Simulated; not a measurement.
# HfNbTe4: a trial structure relaxed, part 2 of 2

The task: take a trial cell of HfNbTe4 to zero force and stress.

DFT PBE, scalar-relativistic, plane waves, PAW.

## (4) Final relaxation

input.yaml

```yaml
crystal:
  lattice:
    - [0.0, 4.30971967, 4.30971967]
    - [4.30971967, 0.0, 4.30971967]
    - [4.30971967, 4.30971967, 0.0]
  atoms:
    - { symbol: Hf, position: [0.0, 0.0, 0.0] }
    - { symbol: Nb, position: [0.75, 0.75, 0.75], spin: 1.71 }
    - { symbol: Te, position: [0.87760997, 0.37413001, 0.37413001] }
    - { symbol: Te, position: [0.37413001, 0.37413001, 0.37413001] }
    - { symbol: Te, position: [0.37413001, 0.87760997, 0.37413001] }
    - { symbol: Te, position: [0.37413001, 0.37413001, 0.87760997] }
basis:
  ecutwfc: 420
kpoints:
  mp_grid: { grid: [8, 8, 8] }
hamiltonian:
  xc: pbe
scf:
  occupations: { method: gaussian, width: 0.1 }
output:
  forces: true
  stress: true
  eigenvalues: true
  populations: true
  write_density: true
  write_potential: true
  elf: true
  volumetric_format: npy
magnetization:
  spin_polarized: true
relax:
  adjacent_minimum: "off"
  f_tol: 0.01
  max_steps: 80
  cell: { stress_tol: 0.05 }
```

Run with:

```
$ dft run input.yaml --threads 1 --pin off --max-ram 2560MiB --backend cpu --events-out ev --progress --plain --runs-dir out
```

Log:

```text
Warning: RAYON_NUM_THREADS=1 ignored (pool sized by the plan → 1); use --threads N
Engine: dft, aarch64-unknown-linux-gnu
Pseudopotentials: kind: paw
Pseudopotential: Hf, paw, valence charge 26, recommended cutoff 420 eV (normal), Hf.paw
Pseudopotential: Nb, paw, valence charge 13, recommended cutoff 420 eV (normal), Nb.paw
Pseudopotential: Te, paw, valence charge 16, recommended cutoff 420 eV (normal), Te.paw
Functional definition: PBE
  parameter kappa = 0.804
  parameter beta = 0.06672455060314922
  exchange = pbe_x(kappa = kappa, mu = beta*pi^2/3)
  correlation = pbe_c(beta = beta)
Crystal: 6 atoms, lattice volume = 160.095 Å³
Basis set: ecut = 420 eV, 3119 PW (Γ), exchange–correlation on 90×90×90 points (8 copies of the dense FFT grid, shifted against one another)
Bands: 63, of which v1, the nominal top of the filled ones, is band 52 counted from 1 (51 counted from 0)
Symmetry: 24 space group operations
Space group: F-43m (ITA 216), of the structure as read, at distance tolerance 5.4e-5 Å
Magnetic group: BNS 216.74 (UNI 1576), of the structure as read, at distance tolerance 5.4e-5 Å
k-points: 29 of 512 (time reversal used)
Non-local potential: Hf, projectors of the file, l = 0: 3, l = 1: 2, l = 2: 2, l = 3: 3
Non-local potential: Nb, projectors of the file, l = 0: 3, l = 1: 2, l = 2: 2, l = 3: 1
Non-local potential: Te, projectors of the file, l = 0: 2, l = 1: 2, l = 2: 2, l = 3: 2
PAW form: soft (Blöchl's): semilocal exchange-correlation on the pseudo side does not see the compensation charge
PAW one-centre angular grid: Hf, 590 points (default); XC on 64 Gauss nodes
PAW one-centre angular grid: Nb, 590 points (default); XC on 64 Gauss nodes
PAW one-centre angular grid: Te, 590 points (default); XC on 64 Gauss nodes
Initial density: superposition of atomic densities (chi_scale 0.1, normalization cell, long waves kept (reshape's long-wave potential 0.00 eV rms))
Starting moments: Σ|m| = 1.71 μB on 1 of 6 sites
Initial wavefunctions: pseudopotential atomic-orbital guess
Functional: x = pbe(κ = 0.804, μ = 0.2195149727645171), c = pbe(β = 0.06672455060314922)
SCF iter   1: F=—  HF=-48191.118302 eV  |F-HF|=—  |Δ(HF+E_count)|=         —  Δρ=4.67e-2 (↑4.67e-2 ↓4.63e-2)  dr2=5.40e1  dr2_m=4.81e-2  M=1.050 μB ∫|m|=1.666 μB  β_m=0.30  ethr=3.10e-3  ⟨swp⟩=6.5  Hψ=12949  notcnv=0
Mixer restart at iter 1: flushing history
preconditioner: auto → Kerker (q_TF=auto, 2.535 Å⁻¹)  [metal: Δε(μ)=0.012 eV  Ē_g=9.832 eV  σ=0.100 eV  W_gap=0.07  n_scr=58 (ndim 8)  ℏωp=20.1 eV  f_vac=0.000  D(μ)=6.76/eV (n_scr^D=58)]
spin=Collinear: Kerker preconditioning applied to the charge; magnetization (m = ρ↑ − ρ↓) channel mixes plain (no charge-response kernel on spin).
SCF iter   2: F=—  HF=-48188.041438 eV  |F-HF|=—  |Δ(HF+E_count)|=    3.08e0  Δρ=1.62e-2 (↑1.62e-2 ↓1.54e-2)  dr2=5.02e0  dr2_m=1.04e-2  M=1.270 μB ∫|m|=1.671 μB  β_m=0.35  ethr=3.10e-3  ⟨swp⟩=3.0  Hψ=6511  notcnv=0  defer=168
SCF iter   3: F=—  HF=-48187.416898 eV  |F-HF|=—  |Δ(HF+E_count)|=   6.25e-1  Δρ=8.99e-3 (↑8.98e-3 ↓8.99e-3)  dr2=1.31e0  dr2_m=2.97e-3  M=1.292 μB ∫|m|=1.670 μB  β_m=0.43  ethr=3.10e-3  ⟨swp⟩=2.1  Hψ=5656  notcnv=0  defer=179
SCF iter   4: F=—  HF=-48187.206296 eV  |F-HF|=—  |Δ(HF+E_count)|=   2.11e-1  Δρ=4.54e-3 (↑4.05e-3 ↓4.54e-3)  dr2=2.08e-1  dr2_m=9.90e-4  M=1.344 μB ∫|m|=1.668 μB  β_m=0.59  ethr=1.27e-3  ⟨swp⟩=2.6  Hψ=4557  notcnv=0  defer=196
SCF iter   5: F=—  HF=-48187.219598 eV  |F-HF|=—  |Δ(HF+E_count)|=         —  Δρ=3.54e-3 (↑3.54e-3 ↓2.32e-3)  dr2=1.38e-1  dr2_m=3.27e-3  M=1.471 μB ∫|m|=1.787 μB  β_m=0.59  ethr=2.02e-4  ⟨swp⟩=2.2  Hψ=6850  notcnv=0  defer=195
Mixer restart at iter 5: flushing history
SCF iter   6: F=—  HF=-48187.203738 eV  |F-HF|=—  |Δ(HF+E_count)|=   1.59e-2  Δρ=1.27e-3 (↑1.27e-3 ↓9.19e-4)  dr2=1.55e-2  dr2_m=4.83e-4  M=1.452 μB ∫|m|=1.800 μB  β_m=0.69  ethr=1.34e-4  ⟨swp⟩=2.0  Hψ=4283  notcnv=0  defer=199
SCF iter   7: F=—  HF=-48187.201938 eV  |F-HF|=—  |Δ(HF+E_count)|=   1.80e-3  Δρ=6.12e-4 (↑5.70e-4 ↓6.12e-4)  dr2=3.21e-3  dr2_m=3.04e-5  M=1.452 μB ∫|m|=1.808 μB  β_m=0.62  ethr=1.50e-5  ⟨swp⟩=2.0  Hψ=4662  notcnv=0  defer=202
SCF iter   8: F=—  HF=-48187.201394 eV  |F-HF|=—  |Δ(HF+E_count)|=   5.44e-4  Δρ=4.69e-4 (↑4.27e-4 ↓4.69e-4)  dr2=2.88e-3  dr2_m=7.10e-6  M=1.445 μB ∫|m|=1.808 μB  β_m=0.72  ethr=3.12e-6  ⟨swp⟩=2.0  Hψ=6712  notcnv=0  defer=198
SCF iter   9: F=—  HF=-48187.201809 eV  |F-HF|=—  |Δ(HF+E_count)|=   4.15e-4  Δρ=2.17e-4 (↑1.90e-4 ↓2.17e-4)  dr2=3.89e-4  dr2_m=2.13e-5  M=1.452 μB ∫|m|=1.817 μB  β_m=0.84  ethr=2.79e-6  ⟨swp⟩=2.0  Hψ=5185  notcnv=0  defer=197
SCF iter  10: F=—  HF=-48187.201790 eV  |F-HF|=—  |Δ(HF+E_count)|=   1.84e-5  Δρ=1.82e-4 (↑1.82e-4 ↓7.34e-5)  dr2=1.14e-4  dr2_m=1.85e-5  M=1.461 μB ∫|m|=1.829 μB  β_m=0.92  ethr=3.77e-7  ⟨swp⟩=2.1  Hψ=6376  notcnv=0  defer=197
SCF iter  11: F=—  HF=-48187.201794 eV  |F-HF|=—  |Δ(HF+E_count)|=   4.11e-6  Δρ=6.68e-5 (↑6.68e-5 ↓4.30e-5)  dr2=4.42e-6  dr2_m=4.11e-6  M=1.465 μB ∫|m|=1.836 μB  β_m=0.96  ethr=1.11e-7  ⟨swp⟩=2.4  Hψ=5647  notcnv=0  defer=198
SCF iter  12: F=—  HF=-48187.201796 eV  |F-HF|=—  |Δ(HF+E_count)|=   1.69e-6  Δρ=2.94e-5 (↑1.10e-5 ↓2.94e-5)  dr2=3.20e-6  dr2_m=5.28e-7  M=1.468 μB ∫|m|=1.841 μB  β_m=0.98  ethr=4.29e-9  ⟨swp⟩=2.2  Hψ=6691  notcnv=0  defer=198
SCF iter  13: F=—  HF=-48187.201797 eV  |F-HF|=—  |Δ(HF+E_count)|=   6.70e-7  Δρ=9.98e-6 (↑8.01e-6 ↓9.98e-6)  dr2=1.42e-7  dr2_m=8.90e-8  M=1.470 μB ∫|m|=1.845 μB  β_m=0.94  ethr=3.10e-9  ⟨swp⟩=2.0  Hψ=5773  notcnv=0  defer=198
SCF iter  14: F=—  HF=-48187.201797 eV  |F-HF|=—  |Δ(HF+E_count)|=   1.09e-7  Δρ=2.66e-6 (↑2.14e-6 ↓2.66e-6)  dr2=1.77e-8  dr2_m=4.82e-9  M=1.471 μB ∫|m|=1.846 μB  β_m=0.97  ethr=1.38e-10  ⟨swp⟩=2.2  Hψ=6652  notcnv=0  defer=198
SCF iter  15: F=-48187.201797 eV  HF=-48187.201797 eV  |F-HF|=4.04e-8  |Δ(HF+E_count)|=   3.18e-8  Δρ=1.66e-6 (↑1.66e-6 ↓1.33e-6)  dr2=4.39e-8  dr2_m=2.68e-10  M=1.471 μB ∫|m|=1.846 μB  ethr=1.72e-11  ⟨swp⟩=13.2  Hψ=24617  notcnv=0
SCF 1 converged in 15 iterations: F = -48187.201797 eV  dr2 = 4.39e-8
relax step   1: F+E_penalty+E_count = -48187.20179681 eV  Δ(F+E_penalty+E_count) = +0.000e0 eV  max|allowed force component| = 1.587e-1 eV/Å  Δτ_max = 0.0000 Å  P = -0.300 GPa  Ω = 160.095 Å³  (15 SCF iters, dr2 threshold 1.00e-7 eV, accepted)
[... 19 lines left out ...]
relax step   2: F+E_penalty+E_count = -48187.18365361 eV  Δ(F+E_penalty+E_count) = +1.814e-2 eV  max|allowed force component| = 3.271e-1 eV/Å  Δτ_max = 0.0340 Å  P = +0.138 GPa  Ω = 158.797 Å³  energy of the carried Pulay correction = +2.460e-4 eV  (11 SCF iters, dr2 threshold 6.00e-7 eV, rejected (line search))
[... 20 lines left out ...]
relax step   3: F+E_penalty+E_count = -48187.20912729 eV  Δ(F+E_penalty+E_count) = -7.330e-3 eV  max|allowed force component| = 1.975e-3 eV/Å  Δτ_max = 0.0112 Å  P = -0.065 GPa  Ω = 159.300 Å³  energy of the carried Pulay correction = +1.506e-4 eV  (15 SCF iters, accepted)
[... 16 lines left out ...]
relax step   4: F+E_penalty+E_count = -48187.20919811 eV  Δ(F+E_penalty+E_count) = -7.082e-5 eV  max|allowed force component| = 4.365e-4 eV/Å  Δτ_max = 0.0002 Å  P = -0.001 GPa  Ω = 159.124 Å³  energy of the carried Pulay correction = +1.840e-4 eV  (11 SCF iters, dr2 threshold 1.05e-8 eV, accepted)
[... 13 lines left out ...]
relax step   5: F+E_penalty+E_count = -48187.20899848 eV  Δ(F+E_penalty+E_count) = +1.996e-4 eV  max|allowed force component| = 4.372e-4 eV/Å  Δτ_max = 0.0000 Å  P = -0.001 GPa  Ω = 159.124 Å³  stress off target by 8.24e-4 GPa  SCF on the basis re-selected at this cell (its energy is not comparable with the rows above)  (7 SCF iters)
basis re-selected at this cell: Δ(F+E_penalty+E_count) = +1.996e-4 eV, ΔP = +0.000 GPa vs the last step (what re-selecting the basis moved, of the pressure what is left beyond the Pulay correction that the steps carried, after the strain that the cell walked since its last selection, with what the two solves' SCF thresholds leave and, on support functions, any second-order correction that the steps lacked; it is no measure of the basis error at this ecutwfc). This SCF's stress stands 8.24e-4 GPa from its target on what of the cell is left free (relax.cell.stress_tol is 5.00e-2 GPa) and its largest allowed force component is 4.37e-4 eV/Å (relax.f_tol is 1.00e-2 eV/Å): within both
SCF converged after 7 iterations
Magnetization: 1.3895 μB (52.1947 up, 50.8053 down)
Absolute magnetization: 1.7519 μB (∫|ρ↑−ρ↓|, with the PAW one-centre terms)
Spin contamination: 0.1707 ħ² per cell (⟨S²⟩ above its minimum at these occupations)
Per-site moments (μB) at R_I (Å): [(-0.1109791737357646, 1.4709394801584819), (1.2787700238975233, 1.4711674927280936), (0.0017771364956135232, 1.2534490340172801), (0.0017771364956138094, 1.2534490340172806), (0.001777136495614384, 1.2534490340172801), (0.0017771364956134788, 1.2534490340172808)]
Free energy (F): -48187.208998 eV
Harris-Foulkes:  -48187.208998 eV  (|F-HF|=5.09e-11)
Internal energy: -48187.172812 eV  (E = F + TS)
E sigma→0 (E₀):  -48187.190905 eV
Entropy (-TS):   -0.036186 eV (-6.031 meV/atom)
Fermi energy:    13.621681 eV
--- Per-component energies (eV) ---
  E_band       = -1097.366530
  E_kinetic    = 1530.717877
  E_local      = -11083.108996  (includes V_loc(G=0)·N_el)
  E_nonlocal   = -2365.140463
  E_hartree    = 5952.972098
  E_xc         = -968.748833
  E_vxc        = -890.332551  (∫ρ·V_xc dr)
  E_paw        = -28646.176376  (= ΣΔE_a)
  E_vpaw       = -195.445661  (= ΣTr[D̂ρ^β])
  E_aug_tail   = -0.000748  (compensation charges beyond the density's cutoff)
  E_ewald      = -12607.687371
  E_smearing   = -0.036186  (= −TS)
  E_closure    = 0.000000  (closes the sum)
  Σ components = -48187.208998   (vs F -48187.208998, Δ=0.00e0)
--- Forces (eV/Å), atoms counted from 1 ---
  atom   1  Hf    -0.00000000     0.00000000     0.00000000
  atom   2  Nb     0.00000000    -0.00000000    -0.00000000
  atom   3  Te    -0.00043722     0.00043722     0.00043722
  atom   4  Te    -0.00043722    -0.00043722    -0.00043722
  atom   5  Te     0.00043722    -0.00043722     0.00043722
  atom   6  Te     0.00043722     0.00043722    -0.00043722
  max |Σ_I F_I| component: 2.88e-17 eV/Å
--- Stress (GPa, compression-positive) ---
       -0.000824       0.000000       0.000000
        0.000000      -0.000824      -0.000000
        0.000000      -0.000000      -0.000824
  P = ⅓ Tr σ = -0.0008 GPa (-0.008 kbar)
--- Band table (eV; the first three rows and the last of 58) ---
  k-point 0 ↑: bands = ["-49.9381", "-42.2554", "-24.3957", "-24.3595", "-24.3595", "-24.3595", "-24.3530", "-24.3530", "-24.2782", "-24.2782", "-24.2782", "-24.2525", "-24.2525", "-24.2525", "-24.2503", "-24.2503", "-24.2503", "-24.2325", "-24.2325", "-24.2133", "-24.2133", "-24.2133", "-18.4740", "-18.4740", "-18.4740", "-18.3226", "-18.3226", "-18.3226", "-1.4560", "0.0537", "0.0537", "0.0537", "0.0683", "0.0683", "0.0683", "0.0854", "2.7787", "2.7787", "2.7787", "5.1422", "7.5607", "7.5607", "7.5607", "8.7127", "8.7127", "11.0130", "13.0809", "13.0809", "13.0809", "14.0923", "14.0923", "14.8267", "14.8267", "14.8267", "15.0449", "15.0449", "15.0449", "15.3528", "15.3528", "15.3528", "15.6629", "15.6629", "16.1527"]
[... 3 lines left out ...]
--- Relaxed structure (4 steps of the walk, 3 accepted, 1 SCFs on fresh bases) ---
  F+E_penalty+E_count = -48187.20899848 eV   max|allowed force component| = 4.372e-4 eV/Å   (the final SCF, on the basis selected at the relaxed cell)
  cell:  # Å, volume = 159.1235 Å³
    - [-3.261038101053177e-33, 4.300986880188641, 4.300986880188641]
    - [4.300986880188641, -4.84060343125081e-33, 4.300986880188641]
    - [4.300986880188641, 4.300986880188641, -6.471122481777399e-33]
  atoms:
    - { symbol: Hf, position: [3.590133393334817e-20, -3.5377226868628084e-20, -1.0193882408811875e-19] }
    - { symbol: Nb, position: [0.7499999999999999, 0.7499999999999999, 0.7499999999999999] }
    - { symbol: Te, position: [0.8753196865508595, 0.3748934378163801, 0.3748934378163802] }
    - { symbol: Te, position: [0.3748934378163801, 0.3748934378163801, 0.3748934378163801] }
    - { symbol: Te, position: [0.3748934378163801, 0.8753196865508595, 0.3748934378163802] }
    - { symbol: Te, position: [0.3748934378163801, 0.3748934378163801, 0.8753196865508595] }
--- Löwdin populations: 6 sites ---
  site symbol       q [e]    m [muB]
     0     Hf     25.8233    -0.1599
     1     Nb     13.0923     1.5164
     2     Te     15.8406     0.0001
     3     Te     15.8406     0.0001
     4     Te     15.8406     0.0001
     5     Te     15.8406     0.0001
  spilling = 0.007011 (of n_electrons = 103.000000)
```

It took 8.6 min on 1 thread of Arm Neoverse V1, shared host; peak memory 0.8 GiB.

Step by step:

```
step  energy from step 1 (eV/cell)  largest force component (eV/Å)  pressure (GPa)  volume (Å³)
   1                        0.0000                          0.1587           -0.30       160.09
   2                        0.0181                          0.3271            0.14       158.80
   3                       -0.0073                          0.0020           -0.06       159.30
   4                       -0.0074                          0.0004            0.00       159.12
   5                       -0.0072                          0.0004            0.00       159.12
```

Step 1 is the start. Step 5 repeats the geometry before it on a plane-wave basis chosen anew for that cell, so its energy need not be comparable with the rows above. Step 2 was tried and not accepted.

Lengths and angles in the start's conventional setting:

|  | before | after | change |
| --- | --- | --- | --- |
| a (Å) | 8.619 | 8.602 | -0.2 % |
| b (Å) | 8.619 | 8.602 | -0.2 % |
| c (Å) | 8.619 | 8.602 | -0.2 % |
| volume (Å³/atom) | 26.68 | 26.52 | -0.6 % |
| shortest distance (Å) | 3.026 | 3.039 | +0.4 % |
| space group (0.01 Å) | F-43m | F-43m | same |

Forces and stress were held to the start's 24 operations: a distortion of lower symmetry was not tested.

Site by site:

```tsv
atom	moment in the atom's sphere (μB)	Löwdin electrons
Hf1	-0.11	25.82
Nb2	1.28	13.09
Te3	0.00	15.84
Te4	0.00	15.84
Te5	0.00	15.84
Te6	0.00	15.84
```

The Löwdin counts miss 0.72 of the 103 electrons, which the atomic orbitals do not span, so they are no charges.

Axes a, b and c in the maps are those of this run's conventional cell (a, b, c = 8.602, 8.602, 8.602 Å).

Density in a lattice plane of the grid's cell (edges 8.60 and 8.60 Å, at 0.125 of the third edge), which holds Te.

Values in e/Å³, 12 rows by 12 columns:
```
0.19 0.12 0.11 0.40 6.02 6.00 0.41 0.13 0.11 0.10 0.11 0.15
0.10 0.11 0.14 0.42 6.06 6.02 0.40 0.11 0.12 0.20 0.16 0.11
0.16 0.40 0.42 0.27 0.42 0.40 0.16 0.10 0.20 0.44 0.20 0.10
0.40 6.02 6.06 0.42 0.14 0.11 0.10 0.11 0.16 0.20 0.12 0.11
0.41 6.00 6.02 0.40 0.11 0.12 0.19 0.15 0.11 0.10 0.11 0.13
0.27 0.41 0.40 0.16 0.10 0.19 0.47 0.19 0.10 0.16 0.40 0.41
0.41 0.13 0.11 0.10 0.11 0.15 0.19 0.12 0.11 0.40 6.02 6.00
0.40 0.11 0.12 0.20 0.16 0.11 0.10 0.11 0.14 0.42 6.06 6.02
0.16 0.10 0.20 0.44 0.20 0.10 0.16 0.40 0.42 0.27 0.42 0.40
0.10 0.11 0.16 0.20 0.12 0.11 0.40 6.02 6.06 0.42 0.14 0.11
0.19 0.15 0.11 0.10 0.11 0.13 0.41 6.00 6.02 0.40 0.11 0.12
0.47 0.19 0.10 0.16 0.40 0.41 0.27 0.41 0.40 0.16 0.10 0.19
```
Columns run along the first of these edges and rows up along the second, over one cell in 12 and 12 even steps from the bottom left corner. Atoms in the plane (fractional): Te at (0.37, 0.87), Te at (0.87, 0.37), Te at (0.13, 0.63), Te at (0.63, 0.13).

ELF in the same plane.

Values, 12 rows by 12 columns:
```
0.14 0.13 0.22 0.55 0.16 0.16 0.50 0.19 0.20 0.23 0.51 0.35
0.25 0.22 0.21 0.50 0.16 0.16 0.54 0.20 0.12 0.17 0.36 0.51
0.43 0.55 0.50 0.36 0.50 0.55 0.43 0.23 0.17 0.26 0.17 0.23
0.54 0.16 0.16 0.50 0.21 0.22 0.25 0.51 0.36 0.17 0.12 0.20
0.50 0.16 0.16 0.55 0.22 0.13 0.14 0.35 0.51 0.23 0.20 0.19
0.36 0.50 0.54 0.43 0.25 0.14 0.18 0.14 0.25 0.43 0.54 0.50
0.50 0.19 0.20 0.23 0.51 0.35 0.14 0.13 0.22 0.55 0.16 0.16
0.54 0.20 0.12 0.17 0.36 0.51 0.25 0.22 0.21 0.50 0.16 0.16
0.43 0.23 0.17 0.26 0.17 0.23 0.43 0.55 0.50 0.36 0.50 0.55
0.25 0.51 0.36 0.17 0.12 0.20 0.54 0.16 0.16 0.50 0.21 0.22
0.14 0.35 0.51 0.23 0.20 0.19 0.50 0.16 0.16 0.55 0.22 0.13
0.18 0.14 0.25 0.43 0.54 0.50 0.36 0.50 0.54 0.43 0.25 0.14
```
Columns run along the first of these edges and rows up along the second, over one cell in 12 and 12 even steps from the bottom left corner. Atoms in the plane (fractional): Te at (0.37, 0.87), Te at (0.87, 0.37), Te at (0.13, 0.63), Te at (0.63, 0.13).

Both are smooth fields of the valence electrons: close to the nuclei they are not physical.

Spin density (up less down) in a lattice plane of the grid's cell (edges 8.60 and 8.60 Å, at 0.125 of the third edge), which holds Te.

Values in e/Å³, 12 rows by 12 columns:
```
-0.01  0.00  0.00  0.00  0.00  0.00  0.00  0.00  0.01  0.01  0.00  0.00
 0.00  0.00  0.00  0.00  0.00  0.00  0.00  0.01  0.02  0.04  0.02  0.00
 0.00  0.00  0.00  0.00  0.00  0.00  0.00  0.01  0.04  0.12  0.04  0.01
 0.00  0.00  0.00  0.00  0.00  0.00  0.00  0.00  0.02  0.04  0.02  0.01
 0.00  0.00  0.00  0.00  0.00  0.00 -0.01  0.00  0.00  0.01  0.01  0.00
 0.00  0.00  0.00  0.00  0.00 -0.01  0.00 -0.01  0.00  0.00  0.00  0.00
 0.00  0.00  0.01  0.01  0.00  0.00 -0.01  0.00  0.00  0.00  0.00  0.00
 0.00  0.01  0.02  0.04  0.02  0.00  0.00  0.00  0.00  0.00  0.00  0.00
 0.00  0.01  0.04  0.12  0.04  0.01  0.00  0.00  0.00  0.00  0.00  0.00
 0.00  0.00  0.02  0.04  0.02  0.01  0.00  0.00  0.00  0.00  0.00  0.00
-0.01  0.00  0.00  0.01  0.01  0.00  0.00  0.00  0.00  0.00  0.00  0.00
 0.00 -0.01  0.00  0.00  0.00  0.00  0.00  0.00  0.00  0.00  0.00 -0.01
```
Columns run along the first of these edges and rows up along the second, over one cell in 12 and 12 even steps from the bottom left corner. Atoms in the plane (fractional): Te at (0.37, 0.87), Te at (0.87, 0.37), Te at (0.13, 0.63), Te at (0.63, 0.13).

Outside the cores ELF peaks at 0.63 between the atoms, 1.8 Å from Hf; 0.58 beside Te, off the lines to its neighbours, 1.3 Å from Te.

## (5) What came out

The summary covers parts 1 to 2. Changes of volume or cell count from the first structure of part 1.

| quantity | value |
| --- | --- |
| symmetry at the end (tolerance 0.05 Å) | space group F-43m (No. 216) |
| conventional cell | a = 8.602 Å, b = 8.602 Å, c = 8.602 Å, α = 90.00°, β = 90.00°, γ = 90.00° |
| volume | 26.52 Å³/atom |
| energy over the elements | +1.05 eV/atom |
| gap on the mesh | none (metal) |
| total moment | 1.39 μB/cell |

What this shows: The space group F-43m (No. 216) is kept, and the volume per atom shrinks by 0.6 % from the first guess. With a positive formation energy it can't be a ground state. No finished test with a distortion of lower symmetry is shown, so the end may be a saddle point. The runs treat Hf, Te without spin-orbit coupling. Other magnetic orders were not searched.
